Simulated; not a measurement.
# HgBi2O2: one candidate structure

Where does HgBi2O2 go from the start given, ThCr2Si2 type (I4/mmm, No. 139)?

Method: DFT PBE, scalar-relativistic, plane waves, PAW.

### Step 1. Starting point

Symmetry: I4/mmm, No. 139, tetragonal system. The conventional cell has a = 4.235 Å, b = 4.235 Å, c = 11.111 Å, α = 90.00°, β = 90.00°, γ = 90.00°. Hg (site symmetry 4/mmm) is surrounded by 8 O at 3.31 Å and 8 Bi at 3.49 Å. Bi (site symmetry -4m2) has 4 O at 2.53 Å as nearest neighbours. O (site symmetry 4mm) is surrounded by 4 Bi at 2.53 Å and 4 Hg at 3.31 Å.

Structure file:

```cif
data_structure
_symmetry_space_group_name_H-M 'I4/mmm'
_symmetry_Int_Tables_number 139
_cell_length_a 4.2349
_cell_length_b 4.2349
_cell_length_c 11.1113
_cell_angle_alpha 90.000
_cell_angle_beta 90.000
_cell_angle_gamma 90.000
_cell_volume 199.27
loop_
_atom_site_label
_atom_site_type_symbol
_atom_site_symmetry_multiplicity
_atom_site_Wyckoff_symbol
_atom_site_fract_x
_atom_site_fract_y
_atom_site_fract_z
_atom_site_occupancy
Hg1 Hg 2 a 0.00000 0.00000 0.00000 1
Bi1 Bi 4 d 0.50000 0.00000 0.25000 1
O1 O 4 e 0.50000 0.50000 0.12600 1
```

### Step 2. Quick check of gap, pressure and forces

The input, input.yaml:

```yaml
crystal:
  lattice:
    - [-2.1174458235, 2.1174458235, 5.5556746854]
    - [2.1174458235, -2.1174458235, 5.5556746854]
    - [2.1174458235, 2.1174458235, -5.5556746854]
  atoms:
    - { symbol: Hg, position: [0.0, 0.0, 0.0] }
    - { symbol: Bi, position: [0.25, 0.75, 0.5] }
    - { symbol: Bi, position: [0.75, 0.25, 0.5] }
    - { symbol: O, position: [0.626, 0.626, 0.0] }
    - { symbol: O, position: [0.374, 0.374, 0.0] }
basis:
  ecutwfc: 420
kpoints:
  mp_grid: { grid: [6, 6, 6] }
hamiltonian:
  xc: pbe
scf:
  occupations: { method: gaussian, width: 0.1 }
  lower_state_search: "off"
output:
  forces: true
  stress: true
  eigenvalues: true
```

Command:

```sh
dft run input.yaml --threads 1 --pin off --max-ram 2560MiB --backend cpu --events-out ev --progress --plain --runs-dir out
```

Log (excerpt; [...] marks lines left out):

```text
Warning: RAYON_NUM_THREADS=1 ignored (pool sized by the plan → 1); use --threads N
[...]
Pseudopotentials: kind: paw
Pseudopotential: Hg, paw, valence charge 20, recommended cutoff 420 eV (normal), Hg.paw
Pseudopotential: Bi, paw, valence charge 15, recommended cutoff 420 eV (normal), Bi.paw
Pseudopotential: O, paw, valence charge 6, recommended cutoff 420 eV (normal), O.paw
Functional definition: PBE
[...]
Crystal: 5 atoms, lattice volume = 99.637 Å³
Basis set: ecut = 420 eV, 1963 PW (Γ), FFT grids on a1+a3, a2+a3, a3, exchange–correlation on 60×60×90 points (8 copies of the dense FFT grid, shifted against one another)
Bands: 38, of which v1, the nominal top of the filled ones, is band 31 counted from 1 (30 counted from 0)
Symmetry: 16 space group operations
Space group: I4/mmm (ITA 139), of the structure as read, at distance tolerance 4.6e-5 Å
k-points: 30 of 216
[...]
SCF iter   1: F=—  HF=-39735.852600 eV  |F-HF|=—  |Δ(HF+E_count)|=         —  Δρ=7.42e-3  dr2=1.77e-2  ethr=1.77e-3  ⟨swp⟩=7.5  Hψ=4677  notcnv=0
[...]
SCF iter   7: F=-39735.850271 eV  HF=-39735.850271 eV  |F-HF|=5.70e-9  |Δ(HF+E_count)|=   1.36e-8  Δρ=2.81e-6  dr2=1.01e-8  ethr=1.61e-10  ⟨swp⟩=9.3  Hψ=4769  notcnv=0
[...]
SCF converged after 7 iterations
Free energy (F): -39735.850271 eV
[...]
E sigma→0 (E₀):  -39735.844255 eV
Entropy (-TS):   -0.012032 eV (-2.406 meV/atom)
Fermi energy:    11.803871 eV
[...]
--- Forces (eV/Å), atoms counted from 1 ---
  atom   1  Hg     0.00000000     0.00000000     0.00000000
  atom   2  Bi     0.00000000    -0.00000000     0.00000000
  atom   3  Bi     0.00000000    -0.00000000     0.00000000
  atom   4  O     -0.00000000    -0.00000000     1.14366292
  atom   5  O      0.00000000    -0.00000000    -1.14366292
[...]
--- Stress (GPa, compression-positive) ---
       12.343599       0.000000       0.000000
        0.000000      12.343599       0.000000
        0.000000      -0.000000      -2.616349
  P = ⅓ Tr σ = 7.3569 GPa (73.569 kbar)
--- Band table (eV; the first three rows and the last of 30) ---
[...]
```

Run time: 7.1 s. Hardware: 1 thread of Arm Neoverse V1, shared host; peak memory 0.4 GiB.

Read-out: pressure 7.4 GPa, largest force 1.14 eV/Å, gap on this mesh none (metal). With stress or forces this large, a rough relaxation on a coarse mesh goes ahead of the careful one.

### Step 3. Coarse relaxation

Edit input.yaml of step 2 so:

```diff
@@ -24 +24,6 @@
   eigenvalues: true
+relax:
+  adjacent_minimum: "off"
+  f_tol: 0.04
+  max_steps: 70
+  cell: { stress_tol: 0.4 }
```

Command:

```sh
dft run input.yaml --threads 1 --pin off --max-ram 2560MiB --backend cpu --events-out ev --progress --plain --runs-dir out
```

Log:

```text
Warning: RAYON_NUM_THREADS=1 ignored (pool sized by the plan → 1); use --threads N
basis.fft_grid_basis auto: the FFT boxes are laid along the combinations [[1, 0, 1], [0, 1, 1], [0, 0, 1]] of the cell's own vectors, 4.235, 4.235 and 6.311 Å long. The dense box has 30×30×45 points. Along the cell's own vectors, as sized, it would have 45×45×45, 2.25 times as many. Of the 16 symmetry operations that the crystal satisfies within crystal.symmetry.tolerance (time reversal apart; of a slab, those that keep its plane) the dense box along the cell's own vectors carries 16, and the one as laid loses 12 of those. basis.fft_grid_basis: typed keeps the cell's own vectors: state it where this run's energies or levels are differenced outside the engine with another run's, or held beside a run that keeps those vectors.
Engine: dft, aarch64-unknown-linux-gnu
Pseudopotentials: kind: paw
Pseudopotential: Hg, paw, valence charge 20, recommended cutoff 420 eV (normal), Hg.paw
Pseudopotential: Bi, paw, valence charge 15, recommended cutoff 420 eV (normal), Bi.paw
Pseudopotential: O, paw, valence charge 6, recommended cutoff 420 eV (normal), O.paw
Functional definition: PBE
  parameter kappa = 0.804
  parameter beta = 0.06672455060314922
  exchange = pbe_x(kappa = kappa, mu = beta*pi^2/3)
  correlation = pbe_c(beta = beta)
Crystal: 5 atoms, lattice volume = 99.637 Å³
Basis set: ecut = 420 eV, 1963 PW (Γ), FFT grids on a1+a3, a2+a3, a3, exchange–correlation on 60×60×90 points (8 copies of the dense FFT grid, shifted against one another)
Bands: 38, of which v1, the nominal top of the filled ones, is band 31 counted from 1 (30 counted from 0)
Symmetry: 16 space group operations
Space group: I4/mmm (ITA 139), of the structure as read, at distance tolerance 4.6e-5 Å
k-points: 30 of 216
Non-local potential: Hg, projectors of the file, l = 0: 3, l = 1: 2, l = 2: 2, l = 3: 1
Non-local potential: Bi, projectors of the file, l = 0: 2, l = 1: 2, l = 2: 2, l = 3: 2
Non-local potential: O, projectors of the file, l = 0: 2, l = 1: 2, l = 2: 1
PAW form: soft (Blöchl's): semilocal exchange-correlation on the pseudo side does not see the compensation charge
PAW one-centre angular grid: Hg, 590 points (default); XC on 64 Gauss nodes
PAW one-centre angular grid: Bi, 590 points (default); XC on 64 Gauss nodes
PAW one-centre angular grid: O, 110 points (default); XC on 64 Gauss nodes
Initial density: superposition of atomic densities (neutral atoms: chi_scale 0, normalization atom), corrected by the library's trained network
Initial wavefunctions: pseudopotential atomic-orbital guess
Functional: x = pbe(κ = 0.804, μ = 0.2195149727645171), c = pbe(β = 0.06672455060314922)
SCF iter   1: F=—  HF=-39735.852600 eV  |F-HF|=—  |Δ(HF+E_count)|=         —  Δρ=7.42e-3  dr2=1.77e-2  ethr=1.77e-3  ⟨swp⟩=7.5  Hψ=4677  notcnv=0
preconditioner: auto → LDOS  [metal: Δε(μ)=0.083 eV  Ē_g=16.299 eV  σ=0.100 eV  W_gap=0.40  n_scr=32 (ndim 8)  ℏωp=27.3 eV  f_vac=0.022  D(μ)=2.37/eV (n_scr^D=10)  β→1.0]
SCF iter   2: F=—  HF=-39735.851778 eV  |F-HF|=—  |Δ(HF+E_count)|=   8.23e-4  Δρ=3.05e-3  dr2=6.97e-3  ethr=2.86e-5  ⟨swp⟩=2.0  Hψ=1888  notcnv=0
SCF iter   3: F=—  HF=-39735.850357 eV  |F-HF|=—  |Δ(HF+E_count)|=   1.42e-3  Δρ=7.18e-4  dr2=4.13e-4  ethr=1.12e-5  ⟨swp⟩=2.1  Hψ=1989  notcnv=0
SCF iter   4: F=—  HF=-39735.850287 eV  |F-HF|=—  |Δ(HF+E_count)|=   6.96e-5  Δρ=2.22e-4  dr2=4.22e-5  ethr=6.66e-7  ⟨swp⟩=2.0  Hψ=2001  notcnv=0
SCF iter   5: F=—  HF=-39735.850270 eV  |F-HF|=—  |Δ(HF+E_count)|=   1.68e-5  Δρ=5.61e-5  dr2=3.28e-6  ethr=6.81e-8  ⟨swp⟩=2.0  Hψ=1926  notcnv=0
SCF iter   6: F=—  HF=-39735.850271 eV  |F-HF|=—  |Δ(HF+E_count)|=   8.44e-7  Δρ=1.69e-5  dr2=3.35e-7  ethr=5.28e-9  ⟨swp⟩=2.0  Hψ=1547  notcnv=0
SCF iter   7: F=-39735.850271 eV  HF=-39735.850271 eV  |F-HF|=5.68e-9  |Δ(HF+E_count)|=   1.31e-8  Δρ=2.81e-6  dr2=1.01e-8  ethr=1.61e-10  ⟨swp⟩=9.3  Hψ=4770  notcnv=0
SCF 1 converged in 7 iterations: F = -39735.850271 eV  dr2 = 1.01e-8
relax step   1: F+E_penalty+E_count = -39735.85027124 eV  Δ(F+E_penalty+E_count) = +0.000e0 eV  max|allowed force component| = 1.144e0 eV/Å  Δτ_max = 0.0000 Å  P = +7.357 GPa  Ω = 99.637 Å³  (7 SCF iters, dr2 threshold 1.00e-7 eV, accepted)
Crystal: 5 atoms, lattice volume = 108.286 Å³
Basis set: ecut = 420 eV, 2139 PW (Γ), FFT grids on a1+a3, a2+a3, a3, exchange–correlation on 60×60×90 points (8 copies of the dense FFT grid, shifted against one another)
Initial density: handed on by an earlier stage of this run
Initial wavefunctions: those handed on with the density
iter 1 solved again at ethr=2.93e-4 eV; its pass at ethr=3.10e-3 eV (dr2=1.81e-1 eV) is discarded
SCF iter   1: F=—  HF=-39736.810966 eV  |F-HF|=—  |Δ(HF+E_count)|=         —  Δρ=1.65e-2  dr2=1.80e-1  ethr=2.93e-4  ⟨swp⟩=1.0  Hψ=6499  notcnv=0
preconditioner: auto → LDOS  [metal: Δε(μ)=0.029 eV  Ē_g=16.022 eV  σ=0.100 eV  W_gap=0.16  n_scr=32 (ndim 8)  ℏωp=26.2 eV  f_vac=0.048  D(μ)=2.62/eV (n_scr^D=14)  β→1.0]
SCF iter   2: F=—  HF=-39736.763173 eV  |F-HF|=—  |Δ(HF+E_count)|=   4.78e-2  Δρ=6.33e-3  dr2=2.87e-2  ethr=2.90e-4  ⟨swp⟩=2.0  Hψ=1860  notcnv=0
SCF iter   3: F=—  HF=-39736.755030 eV  |F-HF|=—  |Δ(HF+E_count)|=   8.14e-3  Δρ=1.21e-3  dr2=1.12e-3  ethr=4.63e-5  ⟨swp⟩=2.0  Hψ=1678  notcnv=0
SCF iter   4: F=—  HF=-39736.754886 eV  |F-HF|=—  |Δ(HF+E_count)|=   1.44e-4  Δρ=2.19e-4  dr2=7.90e-5  ethr=1.81e-6  ⟨swp⟩=2.0  Hψ=1549  notcnv=0  defer=1
SCF iter   5: F=—  HF=-39736.754920 eV  |F-HF|=—  |Δ(HF+E_count)|=   3.37e-5  Δρ=4.31e-5  dr2=2.01e-6  ethr=1.27e-7  ⟨swp⟩=2.0  Hψ=1553  notcnv=0  defer=1
SCF iter   6: F=-39736.754920 eV  HF=-39736.754921 eV  |F-HF|=3.83e-7  |Δ(HF+E_count)|=   7.03e-7  Δρ=1.98e-5  dr2=4.30e-7  ethr=8.06e-10  ⟨swp⟩=8.1  Hψ=5472  notcnv=0
SCF 2 converged in 6 iterations: F = -39736.754920 eV  dr2 = 4.30e-7
relax step   2: F+E_penalty+E_count = -39736.75492038 eV  Δ(F+E_penalty+E_count) = -9.046e-1 eV  max|allowed force component| = 1.330e0 eV/Å  Δτ_max = 0.1569 Å  P = +1.580 GPa  Ω = 108.286 Å³  energy of the carried Pulay correction = -1.368e-2 eV  (6 SCF iters, dr2 threshold 5.00e-7 eV, accepted)
Crystal: 5 atoms, lattice volume = 112.895 Å³
Basis set: ecut = 420 eV, 2211 PW (Γ), FFT grids on a1+a3, a2+a3, a3, exchange–correlation on 60×60×90 points (8 copies of the dense FFT grid, shifted against one another)
iter 1 solved again at ethr=3.60e-4 eV; its pass at ethr=3.10e-3 eV (dr2=2.23e-1 eV) is discarded
SCF iter   1: F=—  HF=-39737.417923 eV  |F-HF|=—  |Δ(HF+E_count)|=         —  Δρ=2.11e-2  dr2=2.23e-1  ethr=3.60e-4  ⟨swp⟩=1.0  Hψ=6166  notcnv=0
preconditioner: auto → LDOS  [metal: Δε(μ)=0.018 eV  Ē_g=16.006 eV  σ=0.100 eV  W_gap=0.10  n_scr=32 (ndim 8)  ℏωp=25.7 eV  f_vac=0.074  D(μ)=2.26/eV (n_scr^D=10)  β→1.0]
SCF iter   2: F=—  HF=-39737.362376 eV  |F-HF|=—  |Δ(HF+E_count)|=   5.55e-2  Δρ=8.93e-3  dr2=6.28e-2  ethr=3.60e-4  ⟨swp⟩=2.0  Hψ=1860  notcnv=0
SCF iter   3: F=—  HF=-39737.341268 eV  |F-HF|=—  |Δ(HF+E_count)|=   2.11e-2  Δρ=1.23e-3  dr2=1.21e-3  ethr=1.01e-4  ⟨swp⟩=2.0  Hψ=1773  notcnv=0  defer=1
SCF iter   4: F=—  HF=-39737.341210 eV  |F-HF|=—  |Δ(HF+E_count)|=   5.81e-5  Δρ=2.20e-4  dr2=7.49e-5  ethr=1.96e-6  ⟨swp⟩=2.0  Hψ=1539  notcnv=0  defer=1
SCF iter   5: F=—  HF=-39737.341325 eV  |F-HF|=—  |Δ(HF+E_count)|=   1.15e-4  Δρ=1.10e-4  dr2=1.35e-5  ethr=1.21e-7  ⟨swp⟩=2.0  Hψ=1913  notcnv=0  defer=1
SCF iter   6: F=—  HF=-39737.341323 eV  |F-HF|=—  |Δ(HF+E_count)|=   2.23e-6  Δρ=4.10e-5  dr2=1.74e-6  ethr=2.17e-8  ⟨swp⟩=2.0  Hψ=2036  notcnv=0  defer=1
SCF iter   7: F=-39737.341323 eV  HF=-39737.341323 eV  |F-HF|=1.71e-8  |Δ(HF+E_count)|=   1.22e-7  Δρ=8.13e-6  dr2=6.92e-8  ethr=8.06e-10  ⟨swp⟩=7.8  Hψ=4598  notcnv=0
SCF 3 converged in 7 iterations: F = -39737.341323 eV  dr2 = 6.92e-8
relax step   3: F+E_penalty+E_count = -39737.34132302 eV  Δ(F+E_penalty+E_count) = -5.864e-1 eV  max|allowed force component| = 9.379e-1 eV/Å  Δτ_max = 0.1961 Å  P = +0.488 GPa  Ω = 112.895 Å³  energy of the carried Pulay correction = -2.051e-2 eV  (7 SCF iters, dr2 threshold 5.00e-7 eV, accepted)
[... from here on, the SCF cycles and remarks between the steps are left out ...]
relax step   4: F+E_penalty+E_count = -39737.68805710 eV  Δ(F+E_penalty+E_count) = -3.467e-1 eV  max|allowed force component| = 6.029e-1 eV/Å  Δτ_max = 0.1963 Å  P = -0.417 GPa  Ω = 116.220 Å³  energy of the carried Pulay correction = -2.527e-2 eV  (7 SCF iters, dr2 threshold 5.00e-7 eV, accepted)
relax step   5: F+E_penalty+E_count = -39737.86868568 eV  Δ(F+E_penalty+E_count) = -1.806e-1 eV  max|allowed force component| = 2.854e-1 eV/Å  Δτ_max = 0.1952 Å  P = -0.732 GPa  Ω = 117.586 Å³  energy of the carried Pulay correction = -2.718e-2 eV  (7 SCF iters, dr2 threshold 5.00e-7 eV, accepted)
relax step   6: F+E_penalty+E_count = -39737.97278634 eV  Δ(F+E_penalty+E_count) = -1.041e-1 eV  max|allowed force component| = 2.037e-1 eV/Å  Δτ_max = 0.1515 Å  P = -0.731 GPa  Ω = 116.291 Å³  energy of the carried Pulay correction = -2.537e-2 eV  (6 SCF iters, dr2 threshold 5.00e-7 eV, accepted)
relax step   7: F+E_penalty+E_count = -39737.90447105 eV  Δ(F+E_penalty+E_count) = +6.832e-2 eV  max|allowed force component| = 5.163e-1 eV/Å  Δτ_max = 0.1946 Å  P = +0.466 GPa  Ω = 113.972 Å³  energy of the carried Pulay correction = -2.207e-2 eV  (6 SCF iters, dr2 threshold 5.00e-7 eV, rejected (line search))
relax step   8: F+E_penalty+E_count = -39737.98579886 eV  Δ(F+E_penalty+E_count) = -1.301e-2 eV  max|allowed force component| = 1.454e-2 eV/Å  Δτ_max = 0.0600 Å  P = +0.900 GPa  Ω = 114.850 Å³  energy of the carried Pulay correction = -2.333e-2 eV  (7 SCF iters, accepted)
relax step   9: F+E_penalty+E_count = -39737.98812936 eV  Δ(F+E_penalty+E_count) = -2.330e-3 eV  max|allowed force component| = 2.172e-2 eV/Å  Δτ_max = 0.0253 Å  P = -0.128 GPa  Ω = 116.119 Å³  energy of the carried Pulay correction = -2.512e-2 eV  (4 SCF iters, dr2 threshold 5.00e-7 eV, accepted)
relax step  10: F+E_penalty+E_count = -39738.13300626 eV  Δ(F+E_penalty+E_count) = -1.449e-1 eV  max|allowed force component| = 2.185e-2 eV/Å  Δτ_max = 0.0000 Å  P = +1.388 GPa  Ω = 116.119 Å³  stress off target by 1.89e0 GPa  SCF on the basis re-selected at this cell (its energy is not comparable with the rows above)  (7 SCF iters)
relax step  11: F+E_penalty+E_count = -39738.14057314 eV  Δ(F+E_penalty+E_count) = -7.567e-3 eV  max|allowed force component| = 3.984e-3 eV/Å  Δτ_max = 0.0087 Å  P = +0.255 GPa  Ω = 117.994 Å³  energy of the carried Pulay correction = -2.852e-3 eV  (5 SCF iters, dr2 threshold 5.00e-7 eV, accepted)
iter 1 solved again at ethr=4.92e-8 eV; its pass at ethr=3.10e-3 eV (dr2=3.05e-5 eV) is discarded
SCF iter   1: F=—  HF=-39738.142649 eV  |F-HF|=—  |Δ(HF+E_count)|=         —  Δρ=1.73e-4  dr2=2.13e-6  ethr=4.92e-8  ⟨swp⟩=4.3  Hψ=8109  notcnv=0
preconditioner: auto → LDOS  [metal: Δε(μ)=0.039 eV  Ē_g=16.188 eV  σ=0.100 eV  W_gap=0.22  n_scr=30 (ndim 8)  ℏωp=25.1 eV  f_vac=0.097  D(μ)=1.40/eV (n_scr^D=10)  β→1.0]
SCF iter   2: F=—  HF=-39738.143459 eV  |F-HF|=—  |Δ(HF+E_count)|=   8.10e-4  Δρ=5.15e-5  dr2=2.58e-6  ethr=3.44e-9  ⟨swp⟩=2.4  Hψ=1662  notcnv=0
SCF iter   3: F=—  HF=-39738.143456 eV  |F-HF|=—  |Δ(HF+E_count)|=   2.74e-6  Δρ=1.55e-5  dr2=1.85e-7  ethr=3.44e-9  ⟨swp⟩=2.0  Hψ=1643  notcnv=0
SCF iter   4: F=—  HF=-39738.143458 eV  |F-HF|=—  |Δ(HF+E_count)|=   2.17e-6  Δρ=2.52e-6  dr2=3.96e-9  ethr=2.98e-10  ⟨swp⟩=2.0  Hψ=1359  notcnv=0
SCF iter   5: F=-39738.143458 eV  HF=-39738.143458 eV  |F-HF|=6.77e-10  |Δ(HF+E_count)|=   7.46e-8  Δρ=3.98e-7  dr2=1.49e-10  ethr=5.16e-12  ⟨swp⟩=6.7  Hψ=4984  notcnv=0
SCF 12 converged in 5 iterations: F = -39738.143458 eV  dr2 = 1.49e-10
relax step  12: F+E_penalty+E_count = -39738.14345832 eV  Δ(F+E_penalty+E_count) = -2.885e-3 eV  max|allowed force component| = 4.106e-3 eV/Å  Δτ_max = 0.0000 Å  P = +0.256 GPa  Ω = 117.994 Å³  stress off target by 3.21e-1 GPa  SCF on the basis re-selected at this cell (its energy is not comparable with the rows above)  (5 SCF iters)
basis re-selected at this cell: Δ(F+E_penalty+E_count) = -2.885e-3 eV, ΔP = +0.002 GPa vs the last step (what re-selecting the basis moved, of the pressure what is left beyond the Pulay correction that the steps carried, after the strain that the cell walked since its last selection, with what the two solves' SCF thresholds leave and, on support functions, any second-order correction that the steps lacked; it is no measure of the basis error at this ecutwfc). This SCF's stress stands 3.21e-1 GPa from its target on what of the cell is left free (relax.cell.stress_tol is 4.00e-1 GPa) and its largest allowed force component is 4.11e-3 eV/Å (relax.f_tol is 4.00e-2 eV/Å): within both
SCF converged after 5 iterations
Free energy (F): -39738.143458 eV
Harris-Foulkes:  -39738.143458 eV  (|F-HF|=6.77e-10)
Internal energy: -39738.136464 eV  (E = F + TS)
E sigma→0 (E₀):  -39738.139961 eV
Entropy (-TS):   -0.006994 eV (-1.399 meV/atom)
Fermi energy:    9.296991 eV
--- Per-component energies (eV) ---
  E_band       = -728.748342
  E_kinetic    = 1552.490778
  E_local      = -7231.326923  (includes V_loc(G=0)·N_el)
  E_nonlocal   = 1293.762397
  E_hartree    = 2740.340524
  E_xc         = -670.864712
  E_vxc        = -738.798601  (∫ρ·V_xc dr)
  E_paw        = -31585.621977  (= ΣΔE_a)
  E_vpaw       = -1085.561716  (= ΣTr[D̂ρ^β])
  E_aug_tail   = 0.004578  (compensation charges beyond the density's cutoff)
  E_ewald      = -5836.921129
  E_smearing   = -0.006994  (= −TS)
  E_closure    = -0.000000  (closes the sum)
  Σ components = -39738.143458   (vs F -39738.143458, Δ=0.00e0)
--- Forces (eV/Å), atoms counted from 1 ---
  atom   1  Hg     0.00000000     0.00000000     0.00000000
  atom   2  Bi    -0.00000000     0.00000000     0.00000000
  atom   3  Bi     0.00000000    -0.00000000     0.00000000
  atom   4  O     -0.00000000     0.00000000     0.00410594
  atom   5  O      0.00000000     0.00000000    -0.00410594
  max |Σ_I F_I| component: 3.90e-18 eV/Å
--- Stress (GPa, compression-positive) ---
        0.321055       0.000000       0.000000
        0.000000       0.321055      -0.000000
        0.000000      -0.000000       0.126845
  P = ⅓ Tr σ = 0.2563 GPa (2.563 kbar)
--- Band table (eV; the first three rows and the last of 30) ---
  k-point 0: bands = ["-105.0574", "-53.5028", "-53.5010", "-53.5010", "-14.3970", "-14.3164", "-14.2201", "-14.1272", "-14.1272", "-14.0761", "-14.0761", "-14.0757", "-14.0426", "-14.0340", "-9.3606", "-8.1355", "-0.8493", "-0.1920", "2.3217", "2.3217", "2.9465", "2.9709", "3.1302", "3.5631", "3.5631", "4.8308", "4.9643", "4.9643", "6.2112", "6.9413", "9.7841", "9.9617", "12.1896", "12.1896", "13.0502", "13.0502", "15.6934", "15.6934"]
  k-point 1: bands = ["-105.0574", "-53.5028", "-53.5010", "-53.5010", "-14.3413", "-14.2889", "-14.1852", "-14.1297", "-14.1136", "-14.0957", "-14.0916", "-14.0902", "-14.0744", "-14.0377", "-9.2450", "-8.3113", "-1.2422", "-1.0795", "2.6429", "2.9716", "2.9809", "2.9822", "3.1138", "3.5994", "4.4213", "5.0583", "5.1917", "5.2818", "6.3559", "7.1058", "8.9214", "9.7009", "11.8953", "11.9641", "13.0934", "13.6167", "13.7895", "15.2741"]
  k-point 2: bands = ["-105.0574", "-53.5028", "-53.5010", "-53.5010", "-14.2520", "-14.2232", "-14.1884", "-14.1398", "-14.1374", "-14.1227", "-14.0923", "-14.0844", "-14.0714", "-14.0414", "-8.9827", "-8.6525", "-2.0281", "-1.9987", "2.8768", "2.9685", "3.0692", "3.0888", "3.1299", "4.4840", "5.0032", "5.6148", "6.0812", "6.7418", "6.9453", "7.6273", "7.9576", "9.3691", "10.2278", "10.6836", "12.4713", "13.1797", "13.7805", "15.6763"]
  k-point 29: bands = ["-105.0574", "-53.5028", "-53.5010", "-53.5010", "-14.3978", "-14.3163", "-14.2185", "-14.1270", "-14.1270", "-14.0762", "-14.0762", "-14.0756", "-14.0427", "-14.0359", "-9.3386", "-8.1444", "-0.6814", "-0.3064", "2.7570", "2.7570", "2.8203", "2.9633", "2.9633", "3.1305", "3.1494", "3.4157", "5.0218", "5.0218", "6.5481", "7.9084", "10.4727", "11.8850", "11.8850", "11.9779", "14.3585", "15.0169", "15.0169", "15.7529"]
--- Relaxed structure (10 steps of the walk, 9 accepted, 2 SCFs on fresh bases) ---
  F+E_penalty+E_count = -39738.14345832 eV   max|allowed force component| = 4.106e-3 eV/Å   (the final SCF, on the basis selected at the relaxed cell)
  cell:  # Å, volume = 117.9943 Å³
    - [-2.414909068611992, 2.414909068611992, 5.058240390603857]
    - [2.414909068611992, -2.414909068611992, 5.058240390603857]
    - [2.414909068611992, 2.414909068611992, -5.058240390603857]
  atoms:
    - { symbol: Hg, position: [1.5612176506082716e-18, 1.5612176506082722e-18, 6.737800683171088e-34] }
    - { symbol: Bi, position: [0.25000000000000006, 0.75, 0.5] }
    - { symbol: Bi, position: [0.75, 0.25000000000000006, 0.5] }
    - { symbol: O, position: [0.7150957534316436, 0.7150957534316436, -7.831931302340998e-34] }
    - { symbol: O, position: [0.2849042465683564, 0.2849042465683564, -9.638466950488426e-34] }
```

It took 100 s on 1 thread of Arm Neoverse V1, shared host; peak memory 0.45 GiB.

Step by step:

```csv
step,energy from step 1 (eV/cell),largest force component (eV/Å),pressure (GPa),volume (Å³)
1,0.0000,1.1437,7.36,99.64
2,-0.9046,1.3300,1.58,108.29
3,-1.4911,0.9379,0.49,112.89
4,-1.8378,0.6029,-0.42,116.22
5,-2.0184,0.2854,-0.73,117.59
6,-2.1225,0.2037,-0.73,116.29
7,-2.0542,0.5163,0.47,113.97
8,-2.1355,0.0145,0.90,114.85
9,-2.1379,0.0217,-0.13,116.12
10,-2.2827,0.0219,1.39,116.12
11,-2.2903,0.0040,0.25,117.99
12,-2.2932,0.0041,0.26,117.99
```

Step 1 is the start. Steps 10, 12 each repeat the geometry before them on a plane-wave basis chosen anew, so the energy can jump there without any move. Step 7 was tried and not accepted.

Lengths and angles in the start's conventional setting:

|  | before | after | change |
| --- | --- | --- | --- |
| a (Å) | 4.235 | 4.830 | +14.0 % |
| b (Å) | 4.235 | 4.830 | +14.0 % |
| c (Å) | 11.111 | 10.116 | -9.0 % |
| volume (Å³/atom) | 19.93 | 23.60 | +18.4 % |
| shortest distance (Å) | 2.526 | 2.441 | -3.4 % |
| space group (0.01 Å) | I4/mmm | I4/mmm | same |

The run keeps the 16 symmetry operations of the start, so it could not have lowered the symmetry.

(Continued in part 2 of 2.)
